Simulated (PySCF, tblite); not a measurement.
**C3H2OSe, a complex of two parts: NMR shifts, interaction energy, infrared bands, spin-spin couplings and core binding energies**

What NMR shifts, interaction energy, infrared bands, spin-spin couplings and core binding energies should one expect for `O=C=[Se]` with `C#C`?

Computed with tblite 0.8.0 and PySCF 2.14.0; each step states its level. No surroundings beyond the atoms listed, unless a continuum is named. Atoms count from 0, parts from 1.

### Step 1. The system as given

7 atoms, charge 0, multiplicity 1; geometry: rigid parts in contact. Parts: 1 = atoms 0–2, `O=C=[Se]`, charge 0; 2 = atoms 3–6, `C#C`, charge 0.

### Step 2. Search for minima with GFN2-xTB

The job: settings as JSON, then the geometry in Å.

```
{"job": {"kind": "dock", "xc": "GFN2-xTB", "basis": "xTB"}, "charge": 0, "multiplicity": 1, "parts": [{"atoms": "0-2", "charge": 0, "multiplicity": 1}, {"atoms": "3-6", "charge": 0, "multiplicity": 1}]}
O      1.046132    -0.811748    -0.055138
C      0.134984    -0.104684    -0.007076
Se    -1.181117     0.916432     0.062214
C      0.747289    -3.983547    -0.825266
C      0.001336    -3.192528    -1.318103
H      1.403333    -4.679060    -0.392227
H     -0.654251    -2.496916    -1.751707
```

With the program's defaults for keys left out, this is: GFN2-xTB search for minima from random contacts, gas phase.

The run is started by

```console
> OMP_NUM_THREADS=1 python cluster_run.py task.json out
```

One launch serves the whole session: the jobs run in the order shown.

Standard output:

```text
step      E/eV     max force
  0    -396.91558    0.143
  1    -396.91546    0.296
  2    -396.91590    0.083
  3    -396.91616    0.094
  4    -396.91698    0.427
  5    -396.91847    0.485
  6    -396.92158    0.373
  7    -396.92468    0.282
  8    -396.92681    0.148
  9    -396.92872    0.198
 10    -396.93148    0.239
 11    -396.93521    0.314
 12    -396.93806    0.427
 13    -396.93506    0.698
 14    -396.93935    0.207
 15    -396.93975    0.076
 16    -396.93999    0.059
 17    -396.94034    0.103
 18    -396.94060    0.104
 19    -396.94092    0.057
 20    -396.94098    0.035
 21    -396.94109    0.031
 22    -396.94127    0.046
 23    -396.94162    0.079
 24    -396.94211    0.095
 25    -396.94277    0.064
 26    -396.94020    0.654
 27    -396.94364    0.160
 28    -396.94408    0.074
 29    -396.94085    0.864
 30    -396.94469    0.062
 31    -396.94517    0.059
 32    -396.94222    0.885
 33    -396.94610    0.055
 34    -396.94679    0.068
 35    -396.94533    0.802
 36    -396.94830    0.105
 37    -396.94920    0.142
 38    -396.94980    0.677
 39    -396.95199    0.185
 40    -396.95338    0.163
 41    -396.95708    0.341
 42    -396.95941    0.149
 43    -396.96036    0.122
 44    -396.96062    0.173
 45    -396.96119    0.140
 46    -396.96184    0.074
 47    -396.96213    0.121
 48    -396.96227    0.034
 49    -396.96233    0.036
 50    -396.96236    0.042
 51    -396.96237    0.044
 52    -396.96241    0.047
 53    -396.96248    0.050
 54    -396.96261    0.053
 55    -396.96280    0.061
 56    -396.96299    0.060
 57    -396.96318    0.063
 58    -396.96340    0.064
 59    -396.96391    0.112
 60    -396.96468    0.211
 61    -396.96554    0.193
 62    -396.96711    0.133
 63    -396.96782    0.043
 64    -396.96783    0.194
 65    -396.96799    0.033
 66    -396.96803    0.040
 67    -396.96811    0.050
 68    -396.96823    0.058
 69    -396.96831    0.027
 70    -396.96833    0.052
 71    -396.96836    0.029
 72    -396.96839    0.025
 73    -396.96867    0.046
 74    -396.96918    0.097
 75    -396.97008    0.167
 76    -396.97104    0.156
 77    -396.97353    0.130
 78    -396.97425    0.132
 79    -396.97457    0.227
 80    -396.97217    0.489
 81    -396.97534    0.054
 82    -396.97555    0.104
 83    -396.97594    0.056
 84    -396.97606    0.178
 85    -396.97626    0.103
 86    -396.97638    0.034
 87    -396.97653    0.067
 88    -396.97656    0.055
 89    -396.97659    0.019
 90    -396.97659    0.014

distinct minima (kcal/mol above the one taken): 0.00 0.46 0.98
by PBE0-D3(BJ)/def2-SVP single points: 0.00 0.22 0.34
binding energy -1.791 kcal/mol
```

The steps of the relaxation:

```csv
step,energy from step 0 (eV),largest force (eV/Å)
0,0.0000,0.1429
3,-0.0006,0.0937
6,-0.0060,0.3726
9,-0.0131,0.1980
12,-0.0225,0.4277
15,-0.0242,0.0760
18,-0.0250,0.1034
21,-0.0255,0.0310
24,-0.0265,0.0948
27,-0.0281,0.1598
30,-0.0291,0.0617
33,-0.0305,0.0546
36,-0.0327,0.1057
39,-0.0364,0.1858
42,-0.0438,0.1487
45,-0.0456,0.1400
48,-0.0467,0.0343
51,-0.0468,0.0444
54,-0.0470,0.0533
57,-0.0476,0.0628
60,-0.0491,0.2107
63,-0.0522,0.0436
66,-0.0525,0.0400
69,-0.0527,0.0274
72,-0.0528,0.0248
75,-0.0545,0.1673
78,-0.0587,0.1323
81,-0.0598,0.0545
84,-0.0605,0.1784
87,-0.0610,0.0661
90,-0.0610,0.0139
```

Close pairs (by a distance rule), those that changed most:

```csv
bond,before (Å),after (Å),change (Å)
C1–Se2,1.667,1.666,-0.002
C4–H6,1.050,1.050,+0.001
C3–C4,1.194,1.194,+0.001
C3–H5,1.050,1.050,+0.000
O0–C1,1.154,1.154,-0.000
```

Contacts between the parts in the structure taken on (a selection, picked against the atoms' radii; other short pairs can be missing):

```csv
atoms,distance (Å),kind (by distance and angle),angle (°)
C1···C3,3.34,inside the van der Waals sum,–
```

Minima and a leading contact of each: 0.00 kcal/mol, C1···C3 3.34 Å (inside the van der Waals sum); 0.46 kcal/mol, Se2···C3 3.44 Å (inside the van der Waals sum); 0.98 kcal/mol, O0···H6 2.60 Å (inside the van der Waals sum).

### Step 3. Geometry optimisation at PBE0-D3(BJ)/def2-SVPD

The job: settings as JSON, then the geometry in Å.

```
{"job": {"xc": "PBE0", "basis": "def2-SVPD", "d3": "d3bj", "grid": 2, "kind": "geom", "shake": 0.01}, "charge": 0, "multiplicity": 1, "parts": [{"atoms": "0-2", "charge": 0, "multiplicity": 1}, {"atoms": "3-6", "charge": 0, "multiplicity": 1}]}
O      1.568473    -0.624113     0.410275
C      0.452685    -0.330824     0.138858
Se    -1.131725     0.085989    -0.238398
C      0.637267    -3.523634    -0.794792
C     -0.306290    -3.236581    -1.519588
H      1.401423    -3.774619    -0.164293
H     -1.093509    -2.982273    -2.142214
```

Standard output:

```text
step   0  E = -2591.28538580  max force = 0.069700
step   1  E = -2591.29162020  max force = 0.012470
step   2  E = -2591.29174040  max force = 0.001360
step   3  E = -2591.29174914  max force = 0.000472
step   4  E = -2591.29176097  max force = 0.000870
step   5  E = -2591.29177346  max force = 0.001255
step   6  E = -2591.29179525  max force = 0.001231
step   7  E = -2591.29181814  max force = 0.000937
step   8  E = -2591.29183931  max force = 0.000468
step   9  E = -2591.29185344  max force = 0.000665
step  10  E = -2591.29186556  max force = 0.000667
step  11  E = -2591.29187539  max force = 0.000455
step  12  E = -2591.29187973  max force = 0.000166
optimisation converged
```

Run time: 1.9 min. Hardware: 1 thread of Arm Neoverse V1, shared host; peak memory 0.62 GiB.

Step by step:

```csv
step,energy from step 0 (eV),largest force component (eV/Å)
0,0.0000,3.5841
1,-0.1696,0.6412
2,-0.1729,0.0699
3,-0.1732,0.0243
4,-0.1735,0.0447
5,-0.1738,0.0645
6,-0.1744,0.0633
7,-0.1750,0.0482
8,-0.1756,0.0241
9,-0.1760,0.0342
10,-0.1763,0.0343
11,-0.1766,0.0234
12,-0.1767,0.0085
```

Distances of close pairs at the start and the end, largest changes first:

```csv
bond,before (Å),after (Å),change (Å)
C3–H5,1.022,1.074,+0.052
C4–H6,1.035,1.073,+0.038
O0–C1,1.185,1.154,-0.032
C1–Se2,1.681,1.709,+0.028
C3–C4,1.224,1.209,-0.015
```

The next job starts from the end point, and lists it.

```csv
at the end point,value
point group (found at 0.08 Å tolerance),Cs
"rotational constants (GHz, main isotopes)","4.863, 1.526, 1.162"
dipole moment (D),0.72
```

Contacts at the end point (a selection, picked against the atoms' radii; other short pairs can be missing):

```csv
atoms,distance (Å),kind (by distance and angle),angle (°)
C1···C4,3.49,at van der Waals distance,–
```

Against the parts relaxed at this level the binding energy is -2.20 kcal/mol, without counterpoise.

### Step 4. Nuclear shieldings: PBE0/pcSseg-2

The job: settings as JSON, then the geometry in Å.

```
{"job": {"kind": "nmr", "xc": "PBE0", "basis": "pcSseg-2"}, "charge": 0, "multiplicity": 1, "parts": [{"atoms": "0-2", "charge": 0, "multiplicity": 1}, {"atoms": "3-6", "charge": 0, "multiplicity": 1}]}
O      1.339156    -0.656475     0.609095
C      0.347629    -0.278011     0.157128
Se    -1.119964     0.294859    -0.505563
C      0.789435    -3.583842    -0.862818
C     -0.254906    -3.331482    -1.416248
H      1.717929    -3.797347    -0.367442
H     -1.183559    -3.110128    -1.907167
```

Level: GIAO PBE0/pcSseg-2 NMR shielding, non-relativistic, gas phase.

Standard output:

```text
coarse grid: 33000 points
cycle   1  E = -2591.7202932054  dE = -4.392e-01  |g| = 1.118e+00  |ddm| = 2.217e+00
cycle   2  E = -2591.3426500941  dE =  3.776e-01  |g| = 1.706e+00  |ddm| = 9.325e-01
cycle   3  E = -2591.7706640298  dE = -4.280e-01  |g| = 5.520e-01  |ddm| = 8.670e-01
cycle   4  E = -2591.8264938736  dE = -5.583e-02  |g| = 1.452e-01  |ddm| = 3.413e-01
cycle   5  E = -2591.8299637281  dE = -3.470e-03  |g| = 9.723e-02  |ddm| = 1.644e-01
cycle   6  E = -2591.8324063833  dE = -2.443e-03  |g| = 1.104e-02  |ddm| = 6.918e-02
cycle   7  E = -2591.8324211610  dE = -1.478e-05  |g| = 6.221e-03  |ddm| = 1.011e-02
cycle   8  E = -2591.8324307913  dE = -9.630e-06  |g| = 1.447e-03  |ddm| = 4.734e-03
final grid: 68656 points
cycle   9  E = -2591.8324342253  dE =  1.199e-06  |g| = 2.727e-03  |ddm| = 2.738e-03
cycle  10  E = -2591.8324281317  dE =  6.094e-06  |g| = 5.681e-03  |ddm| = 5.186e-03
cycle  11  E = -2591.8324358719  dE = -7.740e-06  |g| = 4.280e-04  |ddm| = 3.604e-03
cycle  12  E = -2591.8324358958  dE = -2.388e-08  |g| = 8.025e-05  |ddm| = 2.358e-04
cycle  13  E = -2591.8324358971  dE = -1.303e-09  |g| = 3.472e-05  |ddm| = 7.168e-05
cycle  14  E = -2591.8324358974  dE = -3.365e-10  |g| = 6.178e-06  |ddm| = 2.597e-05
converged SCF energy = -2591.8324358974

GIAO shielding tensors (ppm)
atom      isotropic    diamagn.    paramagn.     s11        s22        s33       span
  0 O       23.922     397.940    -374.018   -172.092   -165.496    409.354    581.446
  1 C        4.163     263.813    -259.650   -139.462   -137.048    288.999    428.461
  2 Se    2257.632    3006.005    -748.374   1860.176   1935.039   2977.680   1117.504
  3 C      106.020     261.927    -155.907     22.206     22.988    272.865    250.659
  4 C      107.199     261.549    -154.350     21.293     23.915    276.389    255.096
  5 H       29.696      31.153      -1.457     23.876     25.721     39.489     15.613
  6 H       29.755      30.930      -1.176     23.301     27.166     38.797     15.496

== part 1 alone, relaxed ==
coarse grid: 17696 points
cycle   1  E = -2514.4859733624  dE = -5.394e-01  |g| = 1.075e+00  |ddm| = 1.680e+00
cycle   2  E = -2514.1031475117  dE =  3.828e-01  |g| = 1.688e+00  |ddm| = 8.246e-01
cycle   3  E = -2514.5222539318  dE = -4.191e-01  |g| = 5.128e-01  |ddm| = 8.155e-01
cycle   4  E = -2514.5692257544  dE = -4.697e-02  |g| = 1.431e-01  |ddm| = 3.146e-01
cycle   5  E = -2514.5730563333  dE = -3.831e-03  |g| = 8.903e-02  |ddm| = 1.575e-01
cycle   6  E = -2514.5750892572  dE = -2.033e-03  |g| = 9.332e-03  |ddm| = 6.299e-02
cycle   7  E = -2514.5751014791  dE = -1.222e-05  |g| = 1.588e-03  |ddm| = 6.765e-03
cycle   8  E = -2514.5751019673  dE = -4.882e-07  |g| = 1.468e-04  |ddm| = 1.275e-03
final grid: 35496 points
cycle   9  E = -2514.5751031874  dE = -2.021e-09  |g| = 1.846e-04  |ddm| = 2.955e-04
cycle  10  E = -2514.5751031562  dE =  3.121e-08  |g| = 3.850e-04  |ddm| = 3.872e-04
cycle  11  E = -2514.5751031957  dE = -3.952e-08  |g| = 4.494e-05  |ddm| = 2.777e-04
cycle  12  E = -2514.5751031961  dE = -3.465e-10  |g| = 1.874e-05  |ddm| = 2.544e-05
converged SCF energy = -2514.5751031961

GIAO shielding tensors (ppm)
atom      isotropic    diamagn.    paramagn.     s11        s22        s33       span
  0 O       26.333     393.593    -367.260   -168.382   -168.379    415.761    584.143
  1 C        4.623     259.857    -255.235   -138.501   -138.498    290.866    429.367
  2 Se    2296.381    3002.929    -706.548   1940.687   1940.695   3007.761   1067.073

== part 2 alone, relaxed ==
coarse grid: 3416 points
cycle   1  E = -77.2289859419  dE =  9.587e-02  |g| = 3.220e-01  |ddm| = 1.412e+00
cycle   2  E = -77.2332895624  dE = -4.304e-03  |g| = 2.836e-01  |ddm| = 4.131e-01
cycle   3  E = -77.2545005833  dE = -2.121e-02  |g| = 1.525e-02  |ddm| = 2.589e-01
cycle   4  E = -77.2545625773  dE = -6.199e-05  |g| = 1.886e-03  |ddm| = 2.960e-02
cycle   5  E = -77.2545632454  dE = -6.682e-07  |g| = 8.071e-05  |ddm| = 3.456e-03
final grid: 33160 points
cycle   6  E = -77.2566731462  dE = -2.526e-05  |g| = 3.090e-03  |ddm| = 3.651e-02
cycle   7  E = -77.2566736834  dE = -5.372e-07  |g| = 2.801e-03  |ddm| = 6.490e-03
cycle   8  E = -77.2566757868  dE = -2.103e-06  |g| = 2.111e-04  |ddm| = 3.007e-03
cycle   9  E = -77.2566757756  dE =  1.126e-08  |g| = 2.903e-04  |ddm| = 3.181e-04
cycle  10  E = -77.2566757970  dE = -2.141e-08  |g| = 1.665e-05  |ddm| = 1.873e-04
cycle  11  E = -77.2566757970  dE = -5.818e-11  |g| = 4.825e-07  |ddm| = 8.764e-06
converged SCF energy = -77.2566757970

GIAO shielding tensors (ppm)
atom      isotropic    diamagn.    paramagn.     s11        s22        s33       span
  0 C      107.591     261.551    -153.960     21.844     21.845    279.083    257.240
  1 C      107.591     261.550    -153.959     21.845     21.845    279.084    257.239
  2 H       29.920      31.104      -1.185     24.818     24.818     40.123     15.306
  3 H       29.920      31.105      -1.185     24.818     24.818     40.124     15.306
```

Run time: 52 s. Hardware: 1 thread of Arm Neoverse V1, shared host; peak memory 0.83 GiB.

No reference compound was run at this level, so shieldings alone are listed.

```csv
atoms,environment,σ (ppm)
C1,"carbon bonded to O, Se",4.2
C3,"carbon bonded to C, H",106.0
C4,"carbon bonded to C, H",107.2
H5,hydrogen on a carbon bonded to C,29.70
H6,hydrogen on a carbon bonded to C,29.75
O0,oxygen bonded to C,23.9
Se2,selenium bonded to C,2258
```

The run also stored atomic charges by several schemes (e):

```csv
atoms,Mulliken,IAO,Hirshfeld,ESP fit
O0,-0.22,-0.25,-0.12,-0.11
C1,0.35,0.23,0.15,0.11
Se2,-0.13,0.02,-0.02,0.00
C3,-0.05,-0.21,-0.10,-0.20
C4,-0.08,-0.21,-0.11,-0.36
```

Mayer bond orders: O0–C1 2.14, C1–Se2 1.93, C3–C4 2.74.

What binding changes (parts relaxed alone, same level, their own basis):

```csv
atom,σ alone (ppm),σ in the cluster,shift on binding (ppm)
Se2,2296.38,2257.63,+38.75
O0,26.33,23.92,+2.41
C3,107.59,106.02,+1.57
C1,4.62,4.16,+0.46
C4,107.59,107.20,+0.39
H5,29.92,29.70,+0.22
H6,29.92,29.75,+0.17
```

### Step 5. Counterpoise and decomposition: wB97M-D3(BJ)/def2-TZVPD

The job: settings as JSON, then the geometry in Å.

```
{"job": {"kind": "inter", "xc": "wB97M-D3(BJ)", "basis": "def2-TZVPD", "pairs": false}, "charge": 0, "multiplicity": 1, "parts": [{"atoms": "0-2", "charge": 0, "multiplicity": 1}, {"atoms": "3-6", "charge": 0, "multiplicity": 1}]}
O      1.339156    -0.656475     0.609095
C      0.347629    -0.278011     0.157128
Se    -1.119964     0.294859    -0.505563
C      0.789435    -3.583842    -0.862818
C     -0.254906    -3.331482    -1.416248
H      1.717929    -3.797347    -0.367442
H     -1.183559    -3.110128    -1.907167
```

Level: wB97M-D3(BJ)/def2-TZVPD interaction energy, counterpoise and uncorrected, gas phase.

Standard output:

```text
part 1, own basis, geometry of the cluster
coarse grid: 17696 points
cycle   1  E = -2514.8622024474  dE = -3.677e-01  |g| = 7.581e-01  |ddm| = 1.814e+00
cycle   2  E = -2514.7474088210  dE =  1.148e-01  |g| = 1.161e+00  |ddm| = 9.315e-01
cycle   3  E = -2514.9781316593  dE = -2.307e-01  |g| = 9.617e-02  |ddm| = 5.195e-01
cycle   4  E = -2514.9796788825  dE = -1.547e-03  |g| = 4.661e-02  |ddm| = 9.812e-02
cycle   5  E = -2514.9801160304  dE = -4.371e-04  |g| = 1.445e-02  |ddm| = 3.321e-02
cycle   6  E = -2514.9801504909  dE = -3.446e-05  |g| = 2.632e-03  |ddm| = 1.202e-02
cycle   7  E = -2514.9801522582  dE = -1.767e-06  |g| = 3.520e-04  |ddm| = 3.397e-03
final grid: 35496 points
cycle   8  E = -2514.9800961034  dE = -6.690e-08  |g| = 2.599e-04  |ddm| = 1.434e-03
cycle   9  E = -2514.9800961079  dE = -4.444e-09  |g| = 2.362e-04  |ddm| = 3.529e-04
cycle  10  E = -2514.9800961144  dE = -6.490e-09  |g| = 6.330e-05  |ddm| = 1.530e-04
cycle  11  E = -2514.9800961151  dE = -7.267e-10  |g| = 1.725e-05  |ddm| = 4.602e-05
converged SCF energy = -2514.9800961151

part 2, own basis, geometry of the cluster
coarse grid: 15304 points
cycle   1  E = -77.3670590685  dE =  9.209e-02  |g| = 2.301e-01  |ddm| = 4.086e+00
cycle   2  E = -77.3787663696  dE = -1.171e-02  |g| = 1.095e-01  |ddm| = 9.471e-01
cycle   3  E = -77.3816399866  dE = -2.874e-03  |g| = 1.649e-02  |ddm| = 1.625e-01
cycle   4  E = -77.3817231494  dE = -8.316e-05  |g| = 2.269e-03  |ddm| = 3.040e-01
cycle   5  E = -77.3817254874  dE = -2.338e-06  |g| = 2.680e-04  |ddm| = 1.947e-02
final grid: 33160 points
cycle   6  E = -77.3817401247  dE = -4.636e-08  |g| = 1.864e-04  |ddm| = 7.321e-03
cycle   7  E = -77.3817401232  dE =  1.532e-09  |g| = 2.294e-04  |ddm| = 2.491e-03
cycle   8  E = -77.3817401356  dE = -1.239e-08  |g| = 1.761e-05  |ddm| = 3.065e-04
cycle   9  E = -77.3817401358  dE = -2.089e-10  |g| = 4.685e-06  |ddm| = 5.027e-04
converged SCF energy = -77.3817401358

part 1, own basis, relaxed alone
coarse grid: 17696 points
cycle   1  E = -2514.8620127834  dE = -3.688e-01  |g| = 7.585e-01  |ddm| = 1.814e+00
cycle   2  E = -2514.7465364971  dE =  1.155e-01  |g| = 1.163e+00  |ddm| = 9.323e-01
cycle   3  E = -2514.9780963593  dE = -2.316e-01  |g| = 9.641e-02  |ddm| = 5.203e-01
cycle   4  E = -2514.9796530416  dE = -1.557e-03  |g| = 4.672e-02  |ddm| = 9.836e-02
cycle   5  E = -2514.9800924188  dE = -4.394e-04  |g| = 1.448e-02  |ddm| = 3.328e-02
cycle   6  E = -2514.9801269673  dE = -3.455e-05  |g| = 2.637e-03  |ddm| = 1.204e-02
cycle   7  E = -2514.9801287417  dE = -1.774e-06  |g| = 3.528e-04  |ddm| = 3.406e-03
final grid: 35496 points
cycle   8  E = -2514.9800816571  dE = -6.738e-08  |g| = 2.589e-04  |ddm| = 1.124e-03
cycle   9  E = -2514.9800816616  dE = -4.487e-09  |g| = 2.349e-04  |ddm| = 3.492e-04
cycle  10  E = -2514.9800816681  dE = -6.450e-09  |g| = 6.379e-05  |ddm| = 1.519e-04
cycle  11  E = -2514.9800816688  dE = -7.221e-10  |g| = 1.725e-05  |ddm| = 4.620e-05
converged SCF energy = -2514.9800816688

part 2, own basis, relaxed alone
coarse grid: 15304 points
cycle   1  E = -77.3670529862  dE =  9.289e-02  |g| = 2.304e-01  |ddm| = 4.135e+00
cycle   2  E = -77.3787778549  dE = -1.172e-02  |g| = 1.098e-01  |ddm| = 9.646e-01
cycle   3  E = -77.3816642313  dE = -2.886e-03  |g| = 1.648e-02  |ddm| = 1.636e-01
cycle   4  E = -77.3817473448  dE = -8.311e-05  |g| = 2.266e-03  |ddm| = 3.069e-01
cycle   5  E = -77.3817496824  dE = -2.338e-06  |g| = 2.364e-04  |ddm| = 1.964e-02
final grid: 33160 points
cycle   6  E = -77.3817667794  dE = -4.975e-08  |g| = 7.750e-05  |ddm| = 8.910e-03
cycle   7  E = -77.3817667833  dE = -3.872e-09  |g| = 2.835e-05  |ddm| = 2.531e-03
cycle   8  E = -77.3817667836  dE = -3.089e-10  |g| = 2.625e-05  |ddm| = 5.551e-04
converged SCF energy = -77.3817667836

cluster
final grid: 68656 points
cycle   1  E = -2592.3622930925  dE = -6.514e-04  |g| = 1.286e-02  |ddm| = 5.826e-01
cycle   2  E = -2592.3623275802  dE = -3.449e-05  |g| = 1.204e-02  |ddm| = 1.007e-01
cycle   3  E = -2592.3623673589  dE = -3.978e-05  |g| = 2.366e-03  |ddm| = 1.525e-02
cycle   4  E = -2592.3623696728  dE = -2.314e-06  |g| = 1.089e-03  |ddm| = 9.309e-03
cycle   5  E = -2592.3623699535  dE = -2.807e-07  |g| = 3.497e-04  |ddm| = 3.579e-03
cycle   6  E = -2592.3623699837  dE = -3.020e-08  |g| = 1.272e-04  |ddm| = 6.053e-04
cycle   7  E = -2592.3623699909  dE = -7.147e-09  |g| = 4.179e-05  |ddm| = 4.279e-04
cycle   8  E = -2592.3623699922  dE = -1.297e-09  |g| = 2.768e-05  |ddm| = 1.470e-04
cycle   9  E = -2592.3623699926  dE = -4.320e-10  |g| = 8.628e-06  |ddm| = 5.239e-05
converged SCF energy = -2592.3623699926

part 1 in the basis of the cluster
final grid: 68656 points
cycle   1  E = -2514.9801474514  dE = -5.155e-05  |g| = 9.423e-04  |ddm| = 4.015e-01
cycle   2  E = -2514.9801479133  dE = -4.620e-07  |g| = 1.653e-04  |ddm| = 3.357e-02
cycle   3  E = -2514.9801479265  dE = -1.315e-08  |g| = 9.736e-05  |ddm| = 4.299e-03
cycle   4  E = -2514.9801479274  dE = -9.341e-10  |g| = 2.509e-05  |ddm| = 2.707e-04
converged SCF energy = -2514.9801479274

part 2 in the basis of the cluster
final grid: 68656 points
cycle   1  E = -77.3818139779  dE = -7.383e-05  |g| = 1.859e-03  |ddm| = 3.223e-01
cycle   2  E = -77.3818178068  dE = -3.829e-06  |g| = 4.536e-04  |ddm| = 5.078e-02
cycle   3  E = -77.3818180725  dE = -2.656e-07  |g| = 1.100e-04  |ddm| = 1.408e-02
cycle   4  E = -77.3818180762  dE = -3.794e-09  |g| = 1.876e-05  |ddm| = 1.082e-03
cycle   5  E = -77.3818180766  dE = -3.085e-10  |g| = 3.846e-06  |ddm| = 3.212e-04
converged SCF energy = -77.3818180766

Interaction energy (kcal/mol)
  counterpoise       -1.531
  uncorrected        -1.613
  dispersion part    -1.278
  deformation         0.008
  binding            -1.524

Decomposition of the uncorrected value (kcal/mol)
  electrostatic      -1.917
  Pauli               2.039
  orbital            -0.457
  dispersion         -1.278

Charge of each part in the cluster: 0.000 -0.000
```

Wall time 57 s (1 thread of Arm Neoverse V1, shared host); peak memory 0.7 GiB.

Contacts at this geometry (a selection, picked against the atoms' radii; other short pairs can be missing):

```csv
atoms,distance (Å),kind (by distance and angle),angle (°)
C1···C4,3.49,at van der Waals distance,–
```

The decomposition goes in steps from the parts' own densities: electrostatics between them unchanged, then the rise on making their orbitals orthogonal (called Pauli here; it holds the exchange-correlation between the parts too, so it can be small or negative at long range), then orbital relaxation, then the dispersion term. Charges of the parts share the cluster's density out in proportion to the parts' own densities.

The SCF energies in the log hold no dispersion term; the tabulated energies do.

The parts:

```csv
part,SMILES,deformation (kcal/mol),HOMO alone (eV),charge in the cluster (e)
1,O=C=[Se],-0.01,-10.22,0.000
2,C#C,0.02,-10.79,0.000
```

[end of part 1 of 3]
